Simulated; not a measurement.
# RbGdS2 (001): surface energy and levels, part 3 of 3

The task, for RbGdS2: cut the (001) surface, relax it and get its surface energy and levels.

DFT PBE, scalar-relativistic, plane waves, PAW.

**5. All atoms of the slab relaxed**

File input.yaml:

```yaml
crystal:
  lattice:
    - [4.1317386024, 0.0, 0.0]
    - [-2.0658693012, 3.5781905914, 0.0]
    - [0.0, 0.0, 27.9905317946]
  atoms:
    - { symbol: Rb, position: [0.3333333333, 0.6666666667, 0.2679477494] }
    - { symbol: S, position: [0.0, 0.0, 0.352150698] }
    - { symbol: Gd, position: [0.6666666667, 0.3333333333, 0.4050246119], spin: 7.59 }
    - { symbol: S, position: [0.3333333333, 0.6666666667, 0.4578985257] }
    - { symbol: Rb, position: [0.0, 0.0, 0.5421014743] }
    - { symbol: S, position: [0.6666666667, 0.3333333333, 0.6263044228] }
    - { symbol: Gd, position: [0.3333333333, 0.6666666667, 0.6791783367], spin: 7.59 }
    - { symbol: S, position: [0.0, 0.0, 0.7320522506] }
basis:
  ecutwfc: 420
kpoints:
  mp_grid: { grid: [9, 9, 1] }
hamiltonian:
  xc: pbe
scf:
  occupations: { method: gaussian, width: 0.05 }
  lower_state_search: "off"
output:
  forces: true
  eigenvalues: true
  populations: true
  write_density: true
  write_potential: true
  elf: true
  volumetric_format: npy
magnetization:
  spin_polarized: true
relax:
  adjacent_minimum: "off"
  f_tol: 0.02
  max_steps: 60
efield:
  axis: 3
  dipole_correction: true
  ramp_width: 0.04
checkpoint:
  read: start.run
  write: ck
  compress: false
  write_wavefunctions: false
  write_every: 100000
```

Run with:

```bash
$ dft run input.yaml --threads 2 --pin off --max-ram 5632MiB --backend cpu --events-out ev --progress --plain --runs-dir out
```

Log:

```text
Warning: RAYON_NUM_THREADS=2 ignored (pool sized by the plan → 2); use --threads N
Gd: projections on atomic orbitals take those of the free atom [Kr 4d10] 4f7 5s2 5p6 5d1 6s2, of charge +0.00 (hamiltonian.pseudopotentials.projection_atoms); the dataset's partial waves leave at most 2.5e-4 of an orbital's norm unspanned inside its sphere
Engine: dft, x86_64-unknown-linux-gnu
Pseudopotentials: kind: paw
Pseudopotential: Rb, paw, valence charge 9, recommended cutoff 420 eV (normal), Rb.paw
Pseudopotential: S, paw, valence charge 6, recommended cutoff 420 eV (normal), S.paw
Pseudopotential: Gd, paw, valence charge 18, recommended cutoff 420 eV (normal), Gd.paw
Functional definition: PBE
  parameter kappa = 0.804
  parameter beta = 0.06672455060314922
  exchange = pbe_x(kappa = kappa, mu = beta*pi^2/3)
  correlation = pbe_c(beta = beta)
Crystal: 8 atoms, lattice volume = 413.816 Å³
Basis set: ecut = 420 eV, 8013 PW (Γ), exchange–correlation on 60×60×384 points (8 copies of the dense FFT grid, shifted against one another)
Bands: 56, of which v1, the nominal top of the filled ones, is band 39 counted from 1 (38 counted from 0)
Symmetry: 6 space group operations
k-points: 12 of 81 (time reversal used)
Non-local potential: Rb, projectors of the file, l = 0: 3, l = 1: 2, l = 2: 2
Non-local potential: S, projectors of the file, l = 0: 2, l = 1: 2, l = 2: 2
Non-local potential: Gd, projectors of the file, l = 0: 3, l = 1: 2, l = 2: 2, l = 3: 3
PAW form: soft (Blöchl's): semilocal exchange-correlation on the pseudo side does not see the compensation charge
PAW one-centre angular grid: Rb, 110 points (default); XC on 64 Gauss nodes
PAW one-centre angular grid: S, 110 points (default); XC on 64 Gauss nodes
PAW one-centre angular grid: Gd, 590 points (default); XC on 64 Gauss nodes
Initial density: read from a saved state, or passed on in memory by an earlier SCF of this step, an earlier step, the calling program or the single point that the run made first
Starting moments: Σ|m| = 15.18 μB on 2 of 8 sites; this step starts from the density that it was given
Initial wavefunctions: pseudopotential atomic-orbital guess
Functional: x = pbe(κ = 0.804, μ = 0.2195149727645171), c = pbe(β = 0.06672455060314922)
iter 1 solved again at ethr=9.58e-7 eV; its pass at ethr=3.10e-3 eV (dr2=7.47e-4 eV) is discarded
SCF iter   1: F=—  HF=-28820.236309 eV  |F-HF|=—  |Δ(HF+E_count)|=         —  Δρ=2.19e-6 (↑1.49e-6 ↓2.19e-6)  dr2=5.81e-8  dr2_m=2.78e-9  M=13.563 μB ∫|m|=14.449 μB  β_m=1.20  ethr=9.58e-7  p=-0.351 e·Å  D=-1.53e-1 V/Å  ΔV_dip=4.30 eV  dr2_dipole=4.15e-9  V_vac-E_F(+/−)=7.14/2.84 eV  ⟨swp⟩=4.0  Hψ=11241  notcnv=0
efield: sawtooth ramp at fractional position 0.9800 (placed from the atoms, in the widest stretch of the axis that holds none; the zero of the levels goes with the place), width 0.0400; the density the first Hamiltonian is built on has a dipole p = -0.351 e·Å; the dipole correction subtracts the counter field D = -1.53e-1 V/Å, which shifts the + side's vacuum level by +4.30 eV against the − side's; the planar-averaged density in the ramp window peaks in size at 2.7e-5 e/Å³
eigensolver tolerance schedule: the retry pair's looser diagonalisation over-reported the residual by 12865.30 of it (diagonalisation noise at an unbounded share of the residual, at the tolerance the schedule requests for it); recorded, not acted on — ethr = c·dr2/N_el stays at c = 1.0e-1
preconditioner: auto → Resta (q_TF=auto, 2.066 Å⁻¹)  ε∞=3.9  [insulator: Δε(μ)=0.060 eV  Ē_g=8.189 eV  σ=0.050 eV  W_gap=0.60  n_scr=72 (ndim 8)  ℏωp=13.9 eV  f_vac=0.417  D(μ)=2.66/eV (n_scr^D=8)  ε∞_Penn≈3.9  vacuum switching on, ρ_ref=4.9e-3 e/Å³]
spin=Collinear: Resta preconditioning applied to the charge; magnetization (m = ρ↑ − ρ↓) channel mixes plain (no charge-response kernel on spin).
SCF iter   2: F=—  HF=-28820.236535 eV  |F-HF|=—  |Δ(HF+E_count)|=   2.27e-4  Δρ=1.34e-6 (↑1.11e-6 ↓1.34e-6)  dr2=1.27e-7  dr2_m=3.67e-9  M=13.563 μB ∫|m|=14.449 μB  β_m=1.20  ethr=7.45e-11  p=-0.351 e·Å  D=-1.53e-1 V/Å  ΔV_dip=4.30 eV  dr2_dipole=1.40e-7  V_vac-E_F(+/−)=7.14/2.84 eV  ⟨swp⟩=19.7  Hψ=13965  notcnv=0  κ⁻¹=1.0e0(r=1)
SCF iter   3: F=—  HF=-28820.236535 eV  |F-HF|=—  |Δ(HF+E_count)|=   4.22e-9  Δρ=1.16e-6 (↑8.79e-7 ↓1.16e-6)  dr2=1.29e-7  dr2_m=2.33e-9  M=13.563 μB ∫|m|=14.449 μB  β_m=1.20  ethr=7.45e-11  p=-0.351 e·Å  D=-1.53e-1 V/Å  ΔV_dip=4.30 eV  dr2_dipole=1.43e-7  V_vac-E_F(+/−)=7.14/2.84 eV  ⟨swp⟩=1.3  Hψ=1351  notcnv=0  κ⁻¹=4.6e-2(r=2)
SCF iter   4: F=-28820.236535 eV  HF=-28820.236535 eV  |F-HF|=3.70e-9  |Δ(HF+E_count)|=   5.45e-9  Δρ=5.72e-7 (↑4.57e-7 ↓5.72e-7)  dr2=2.41e-9  dr2_m=5.38e-10  M=13.563 μB ∫|m|=14.449 μB  ethr=7.45e-11  p=-0.351 e·Å  D=-1.53e-1 V/Å  ΔV_dip=4.30 eV  dr2_dipole=2.62e-10  V_vac-E_F(+/−)=7.14/2.84 eV  ⟨swp⟩=7.0  Hψ=7587  notcnv=0
WARN: efield: at this solve's end the planar-averaged density reaches 2.73e-5 e/Å³ inside the ramp window [0.9443, 0.0557] (bound 1e-5 e/Å³); the window's nearer edge stands 5.94 Å from this solve's nearest atom along the axis. Its work functions, free energy, forces, stress, dipole, levels and responses can be off, and this figure does not tell by how much. A short vacuum, a low `basis.ecutwfc` or `basis.ecutrho_ratio` and negative occupations (`scf.occupations.method`) can put density there. See the manual's quickstart, § The vacuum guard
SCF 1 converged in 4 iterations: F = -28820.236535 eV  dr2 = 2.41e-9
relax step   1: F+E_penalty+E_count = -28820.23653526 eV  Δ(F+E_penalty+E_count) = +0.000e0 eV  max|allowed force component| = 1.069e0 eV/Å  Δτ_max = 0.0000 Å  (4 SCF iters, accepted)
[... from here on, the SCF cycles and remarks between the steps are left out ...]
relax step   2: F+E_penalty+E_count = -28820.35111820 eV  Δ(F+E_penalty+E_count) = -1.146e-1 eV  max|allowed force component| = 5.409e-1 eV/Å  Δτ_max = 0.1938 Å  (8 SCF iters, dr2 threshold 7.14e-5 eV, accepted)
relax step   3: F+E_penalty+E_count = -28820.37790174 eV  Δ(F+E_penalty+E_count) = -2.678e-2 eV  max|allowed force component| = 4.763e-1 eV/Å  Δτ_max = 0.1753 Å  (13 SCF iters, dr2 threshold 1.83e-5 eV, accepted)
relax step   4: F+E_penalty+E_count = -28820.40095116 eV  Δ(F+E_penalty+E_count) = -2.305e-2 eV  max|allowed force component| = 3.155e-1 eV/Å  Δτ_max = 0.1323 Å  (15 SCF iters, dr2 threshold 5.81e-5 eV, accepted)
relax step   5: F+E_penalty+E_count = -28820.41281893 eV  Δ(F+E_penalty+E_count) = -1.187e-2 eV  max|allowed force component| = 2.714e-2 eV/Å  Δτ_max = 0.0697 Å  (10 SCF iters, dr2 threshold 4.37e-5 eV, accepted)
relax step   6: F+E_penalty+E_count = -28820.41289819 eV  Δ(F+E_penalty+E_count) = -7.926e-5 eV  max|allowed force component| = 2.702e-2 eV/Å  Δτ_max = 0.0000 Å  (12 SCF iters, accepted)
relax step   7: F+E_penalty+E_count = -28820.41308949 eV  Δ(F+E_penalty+E_count) = -1.913e-4 eV  max|allowed force component| = 2.464e-2 eV/Å  Δτ_max = 0.0140 Å  (12 SCF iters, accepted)
relax step   8: F+E_penalty+E_count = -28820.41316652 eV  Δ(F+E_penalty+E_count) = -7.703e-5 eV  max|allowed force component| = 3.138e-3 eV/Å  Δτ_max = 0.0044 Å  (11 SCF iters, dr2 threshold 5.05e-7 eV, accepted)
relax step   9: F+E_penalty+E_count = -28820.41316669 eV  Δ(F+E_penalty+E_count) = -1.726e-7 eV  max|allowed force component| = 3.152e-3 eV/Å  Δτ_max = 0.0000 Å  (4 SCF iters, accepted)
WARN: The output density's exchange-correlation potential varies sharply where the density is thin. Do not read a vacuum level from v_tot or v_xc, or from such a field of the output density. On a cell that repeats whose density bears no net charge and no dipole along the vacuum's axis use v_es (v_loc + v_h of the components); under efield.dipole_correction with no amplitude use v_es + v_field, which holds any external_charges[].barrier, or the levels of the report's work_function block, which leave it out; under a non-zero efield.amplitude the vacuum is tilted and has no level; on a cell that repeats and bears such a dipole with no correction it is tilted too, and efield.dipole_correction with no amplitude gives each side of its ramp a level where efield: is served; in a cell that repeats whose density bears a net charge (total_charge, or a fill off its count) it is curved and has none; of a slab under crystal.periodic whose density bears no net charge use v_es, which has a level on each side, short of where the two are joined; of another it falls or rises all the way out and has none; of a slab beside external_charges read slab_vacuum_level instead, which it has where they leave it neutral. The grid or the basis barely resolves most such structure, and the values can differ between equally converged runs; as a rule a tighter scf.convergence.dr2_threshold does not remove it. Where the density itself ripples (under the LDA too) a higher basis.ecutwfc lessens it. The files hold the spikes' plane waves up to the density's cutoff. Files: v_tot_of_output_density and the like, and their columns of v_z.tsv (output.write_potential); v_xc_of_output_density and the like, and their columns of v_comp_z.tsv (output.write_potential_components). Measured: with its Gaussian average of σ = 0.25 Å subtracted twice, the exchange-correlation potential is over 0.1 eV at 986 of the grid points where the equally averaged density (valence and model cores) is under 1e-3 e/Å³, and 0.890 eV at the most among them, at an averaged density of 4.4e-8 e/Å³. The input density's (outcome.potential() and, of a run that writes arrays, v_tot and v_xc) is over 0.1 eV, so measured, at 27 points of its own thin density, 0.186 eV at the most. See output.write_potential in the manual, Limitations
SCF converged after 4 iterations
Magnetization: 13.5318 μB (45.7659 up, 32.2341 down)
Absolute magnetization: 14.4453 μB (∫|ρ↑−ρ↓|, with the PAW one-centre terms)
Spin contamination: 0.4200 ħ² per cell (⟨S²⟩ above its minimum at these occupations)
Per-site moments (μB) at R_I (Å): [(-0.008322773913140331, 1.3284474953671315), (-0.007256194441404807, 1.179602510039855), (6.886040678642383, 1.1387027792740474), (-0.009699704257530683, 1.1387027792740474), (-0.0025852007866186758, 1.3261935702002428), (-0.10954127093179418, 1.1837181181418466), (6.870589120167231, 1.1151759989887124), (-0.1630289923841799, 1.1151759989887124)]
Free energy (F): -28820.413167 eV
Harris-Foulkes:  -28820.413167 eV  (|F-HF|=1.32e-8)
Internal energy: -28820.408752 eV  (E = F + TS)
E sigma→0 (E₀):  -28820.410959 eV
Entropy (-TS):   -0.004415 eV (-0.552 meV/atom)
Fermi energy:    1.880640 eV
Dipole field:    D = -0.152532 V/Å  (p = -0.348824 e·Å, saw-weighted, corrected)
Work function:   Φ+ = 6.9748 eV   Φ− = 2.7051 eV
Levels:          The Fermi level and band energies are counted from a zero that moves with the ramp; work functions are not
Vacuum region:   at the solve's end the planar-averaged density reaches 2.97e-5 e/Å³ inside the ramp window [0.9443, 0.0557] (bound 1e-5 e/Å³)
--- Per-component energies (eV) ---
  E_band       = -728.344287
  E_kinetic    = 1618.931424
  E_local      = -46041.109792  (includes V_loc(G=0)·N_el)
  E_nonlocal   = 1039.171395
  E_hartree    = 22043.055808
  E_xc         = -1119.184055
  E_vxc        = -1133.167403  (∫ρ·V_xc dr)
  E_paw        = -20536.686123  (= ΣΔE_a)
  E_vpaw       = -302.075514  (= ΣTr[D̂ρ^β])
  E_aug_tail   = 0.000005  (compensation charges beyond the density's cutoff)
  E_efield     = 0.026603  (sawtooth field / dipole correction)
  E_vefield    = 3.810659  (∫n·V_field dr)
  E_ewald      = 14175.385983
  E_smearing   = -0.004415  (= −TS)
  E_closure    = -0.000000  (closes the sum)
  Σ components = -28820.413167   (vs F -28820.413167, Δ=0.00e0)
--- Forces (eV/Å), atoms counted from 1 ---
  atom   1  Rb     0.00000000     0.00000000     0.00288255
  atom   2  S      0.00000000     0.00000000    -0.00190772
  atom   3  Gd     0.00000000    -0.00000000    -0.00314045
  atom   4  S     -0.00000000    -0.00000000     0.00307584
  atom   5  Rb     0.00000000     0.00000000    -0.00008842
  atom   6  S      0.00000000     0.00000000    -0.00102155
  atom   7  Gd     0.00000000    -0.00000000     0.00088505
  atom   8  S      0.00000000    -0.00000000    -0.00059255
  max |Σ_I F_I| component: 9.28e-5 eV/Å
--- Band table (eV; the first three rows and the last of 24) ---
  k-point 0 ↑: bands = ["-43.6187", "-41.6847", "-26.7185", "-24.8025", "-21.1155", "-20.9438", "-20.9438", "-19.1841", "-19.0199", "-19.0199", "-11.4696", "-10.7212", "-10.6591", "-10.6591", "-10.0752", "-9.6383", "-8.7626", "-8.7626", "-8.6763", "-8.1294", "-3.1593", "-3.1593", "-3.1344", "-3.1061", "-3.0867", "-3.0867", "-3.0262", "-2.4603", "-1.5256", "-1.5256", "-1.2779", "-1.2779", "-1.2459", "-1.2196", "-1.1973", "-1.1973", "-1.1422", "-0.6196", "-0.3289", "0.1535", "0.1535", "0.2331", "0.2331", "1.5211", "1.7062", "2.0380", "2.0380", "3.5109", "3.5264", "3.5264", "3.7491", "4.8178", "5.1120", "5.4709", "5.4709", "5.6797"]
[... 3 lines left out ...]
--- Relaxed structure (9 steps of the walk, 9 accepted, 0 SCFs on fresh bases) ---
  F+E_penalty+E_count = -28820.41316669 eV   max|allowed force component| = 3.152e-3 eV/Å
  atoms:
    - { symbol: Rb, position: [0.33333333333333326, 0.6666666666666665, 0.27150003514739157] }
    - { symbol: S, position: [-2.235262254646836e-17, -2.3522345351026754e-17, 0.34879675397060056] }
    - { symbol: Gd, position: [0.6666666666666666, 0.33333333333333326, 0.4051395520725474] }
    - { symbol: S, position: [0.33333333333333326, 0.6666666666666665, 0.45477082453464546] }
    - { symbol: Rb, position: [-1.1731153994666856e-17, -2.084293155617316e-17, 0.548003099500258] }
    - { symbol: S, position: [0.6666666666666666, 0.33333333333333326, 0.6250089463022952] }
    - { symbol: Gd, position: [0.33333333333333326, 0.6666666666666665, 0.6819955339485371] }
    - { symbol: S, position: [-2.379281043617023e-17, -2.388565286166224e-17, 0.7274433239237247] }
--- Löwdin populations: 8 sites ---
  site symbol       q [e]    m [muB]
     0     Rb      8.4145    -0.0770
     1      S      6.7425    -0.0060
     2     Gd     17.3645     6.9823
     3      S      6.5563    -0.0038
     4     Rb      8.2545    -0.0026
     5      S      6.6695    -0.1363
     6     Gd     17.3848     6.9902
     7      S      6.3136    -0.2095
  spilling = 0.003845 (of n_electrons = 78.000000)
```

Wall time 98 s (2 threads of AMD EPYC 9R45 (Zen 5), shared host); peak memory 1 GiB.

The steps of the relaxation:

```
step  E - E(step 1) (eV/cell)  largest force component (eV/Å)
   1                   0.0000                          1.0689
   2                  -0.1146                          0.5409
   3                  -0.1414                          0.4763
   4                  -0.1644                          0.3155
   5                  -0.1763                          0.0271
   6                  -0.1764                          0.0270
   7                  -0.1766                          0.0246
   8                  -0.1766                          0.0031
   9                  -0.1766                          0.0032
```

Step 1 is the start.

Read from this run: work function 6.97 eV (top face), 2.71 eV (bottom face); dipole along +c -0.349 e·Å per cell.

Plane-averaged electrostatic potential energy of an electron across the slab, counted from the Fermi level:

(z (Å), V (eV)): (1.75, 2.70), (2.33, 2.70), (2.62, 2.69), (3.21, 2.67), (3.79, 2.62), (4.37, 2.49), (4.67, 2.37), (5.25, 1.96), (5.83, 1.17), (6.12, 0.54), (6.71, -2.04), (7.29, -11.44), (7.87, -11.68), (8.16, -5.53), (8.75, 0.38), (9.33, -2.53), (9.62, -3.86), (10.20, -4.41), (10.79, -6.43), (11.37, -9.38), (11.66, -8.43), (12.25, -5.90), (12.83, -4.04), (13.12, -2.42), (13.70, 2.13), (14.29, 1.05), (14.87, -6.37), (15.16, -11.68), (15.74, -7.20), (16.33, 1.46), (16.62, 2.08), (17.20, -1.63), (17.79, -2.71), (18.37, -3.14), (18.66, -5.53), (19.24, -7.37), (19.83, -5.56), (20.12, -4.11), (20.70, -0.79), (21.28, 5.09), (21.87, 6.66), (22.16, 6.85), (22.74, 6.95), (23.33, 6.97), (23.62, 6.97), (24.20, 6.97), (24.78, 6.97), (25.37, 6.97), (25.66, 6.97), (26.24, 6.97)

Per atom:

| atom | moment in the atom's sphere (μB) | Löwdin electrons |
| --- | --- | --- |
| Rb1 | -0.01 | 8.41 |
| S2 | -0.01 | 6.74 |
| Gd3 | 6.89 | 17.36 |
| S4 | -0.01 | 6.56 |
| Rb5 | 0.00 | 8.25 |
| S6 | -0.11 | 6.67 |
| Gd7 | 6.87 | 17.38 |
| S8 | -0.16 | 6.31 |

The Löwdin counts miss 0.30 of the 78 electrons, which the atomic orbitals do not span, so they are no charges.

Density in a lattice plane of the grid's cell (edges 4.13 and 27.99 Å, at 0.667 of the third edge), which holds Rb and S and Gd.

Ten even steps from '0' (0.00 e/Å³) to '9' (6.84 e/Å³):
```
000000
000000
000000
000000
000000
029200
001000
000000
000000
000000
010100
000000
000000
001000
012100
000000
000000
000000
000000
000000
```
Columns run along the first of these edges and rows up along the second, over one cell in 6 and 20 even steps from the bottom left corner. Atoms in the plane (fractional): Rb at (0.33, 0.27), S at (0.33, 0.45), Gd at (0.33, 0.68).

ELF in the same plane.

Ten even steps from ' ' (0.00) to '@' (0.88):
```
            
            
            
            
**..  ..**%%
..##@@##..**
::--##--::**
==..  ..==++
--      --##
  ##@@##    
##@@  @@##  
  ::++::  ::
##..  ..##@@
  %%@@%%  ::
::@@@@@@::  
..      ..++
**======++**
          ..
            
            
```
Columns run along the first of these edges and rows up along the second, over one cell in 6 and 20 even steps from the bottom left corner. Atoms in the plane (fractional): Rb at (0.33, 0.27), S at (0.33, 0.45), Gd at (0.33, 0.68).

Both are smooth fields of the valence electrons: close to the nuclei they are not physical.

Spin density (up less down) in a lattice plane of the grid's cell (edges 4.13 and 27.99 Å, at 0.667 of the third edge), which holds Rb and S and Gd.

Ten even steps from ' ' (-0.01 e/Å³) to '@' (3.96 e/Å³):
```
            
            
            
            
            
    @@      
            
            
            
            
            
            
            
            
            
            
            
            
            
            
```
Columns run along the first of these edges and rows up along the second, over one cell in 6 and 20 even steps from the bottom left corner. Atoms in the plane (fractional): Rb at (0.33, 0.27), S at (0.33, 0.45), Gd at (0.33, 0.68).

The highest ELF values outside the cores: 0.89 in the shell around S, 0.9 Å from S; 0.89 beside S, off the lines to its neighbours, 0.9 Å from S.

**6. What the (001) slab gives**

γ = (E_slab − N E_bulk) / (2A); here N = 8 and A = 14.78 Å².

|  | as cut | relaxed |
| --- | --- | --- |
| surface energy, mean of both faces | 1.14 J/m² | 1.04 J/m² |
| gap of the slab on the mesh | none (metal or semimetal) | none (metal or semimetal) |
| work function | 7.14 eV (top face), 2.84 eV (bottom face) | 6.97 eV (top face), 2.71 eV (bottom face) |
| dipole along +c (e·Å/cell) | -0.351 | -0.349 |

Spacings of the planes, from the bottom up:

| plane | atoms | spacing to the next, as cut (Å) | relaxed (Å) | change (%) | rumpling (Å) |
| --- | --- | --- | --- | --- | --- |
| 1 | Rb | 2.357 | 2.164 | -8.2 | 0.000 |
| 2 | S | 1.480 | 1.577 | +6.6 | 0.000 |
| 3 | Gd | 1.480 | 1.389 | -6.1 | 0.000 |
| 4 | S | 2.357 | 2.610 | +10.7 | 0.000 |
| 5 | Rb | 2.357 | 2.155 | -8.5 | 0.000 |
| 6 | S | 1.480 | 1.595 | +7.8 | 0.000 |
| 7 | Gd | 1.480 | 1.272 | -14.0 | 0.000 |
| 8 | S |  |  |  | 0.000 |

**7. What came out**

This closing draws on all 3 parts.

| quantity | value |
| --- | --- |
| surface energy, (001), cut with S on top | 1.04 J/m² |
| work function, (001), cut with S on top | 6.97 eV (top face), 2.71 eV (bottom face) |

What this shows: The outermost spacing at the top of (001) contracts by 14.0 %, and relaxation gains 0.095 J/m² a face. Though the bulk is gapped (1.73 eV), this slab has states at the Fermi level, from a polar cut or dangling bonds. Inner planes relax by over 3 % too, so the slab is too thin to hold a bulk-like region. The moment of the top atom is 0.16 μB against 0.01 μB in the middle. In some runs the vacuum holds more charge than the dipole correction wants, so vacuum levels can be off. Semilocal functionals without U can misjudge the magnetic state of such a compound. The magnetic state reached may not be the lowest one. These runs have no spin-orbit coupling; with Gd it would split and shift bands.

No U acts on the f shell of Gd. Semilocal functionals then tend to put f levels too near the Fermi level, which can shrink gaps and shift charge.
